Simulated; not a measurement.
# TiAu: the cost of one run

Method: DFT PBEsol, scalar-relativistic, plane waves, PAW.

1 further run of the same task is left out (set aside as unsound or not needed).

## Step 1: Starting point

It takes space group Pm-3m (No. 221, cubic). The conventional cell has a = 3.218 Å, b = 3.218 Å, c = 3.218 Å, α = 90.00°, β = 90.00°, γ = 90.00°. Ti (site symmetry m-3m) has 8 Au at 2.79 Å in its first shell of neighbours. Around Au (site symmetry m-3m) lie 8 Ti at 2.79 Å.

Structure file:

```
Ti Au
1.0
     3.21784    0.00000    0.00000
     0.00000    3.21784    0.00000
     0.00000    0.00000    3.21784
Ti Au
1 1
Direct
  0.50000 0.50000 0.50000
  0.00000 0.00000 0.00000
```

It is the result of an earlier relaxation at this level (volume 16.66 Å³/atom; gap on the mesh: none (metal)).

## Step 2: Electronic structure at the relaxed geometry

File input.yaml:

```yaml
crystal:
  lattice:
    - [3.2178355171, 0.0, 0.0]
    - [0.0, 3.2178355171, 0.0]
    - [0.0, 0.0, 3.2178355171]
  atoms:
    - { symbol: Ti, position: [0.5, 0.5, 0.5] }
    - { symbol: Au, position: [0.0, 0.0, 0.0] }
basis:
  ecutwfc: 420
kpoints:
  mp_grid: { grid: [14, 14, 14] }
  band_path:
    path:
      - [[0.0, 0.0, 0.0], [0.0, 0.5, 0.0], [0.5, 0.5, 0.0], [0.0, 0.0, 0.0], [0.5, 0.5, 0.5], [0.0, 0.5, 0.0]]
      - [[0.5, 0.5, 0.5], [0.5, 0.5, 0.0]]
    npoints: 14
hamiltonian:
  xc: pbesol
scf:
  occupations: { method: gaussian, width: 0.1 }
  n_extra_bands: 6
output:
  forces: true
  stress: true
  eigenvalues: true
  populations: true
  dos: { projected: true, de: 0.02, nscf_kmesh: { grid: [21, 21, 21] } }
  bader: true
  write_density: true
  write_potential: true
  elf: true
  volumetric_format: npy
```

Started as:

```bash
$ dft run input.yaml --threads 1 --pin off --max-ram 2560MiB --backend cpu --events-out ev --progress --plain --runs-dir out
```

What time and memory should one allow on 1 thread of Arm Neoverse V1, shared host?

About 21 s, with a peak of 0.39 GiB.
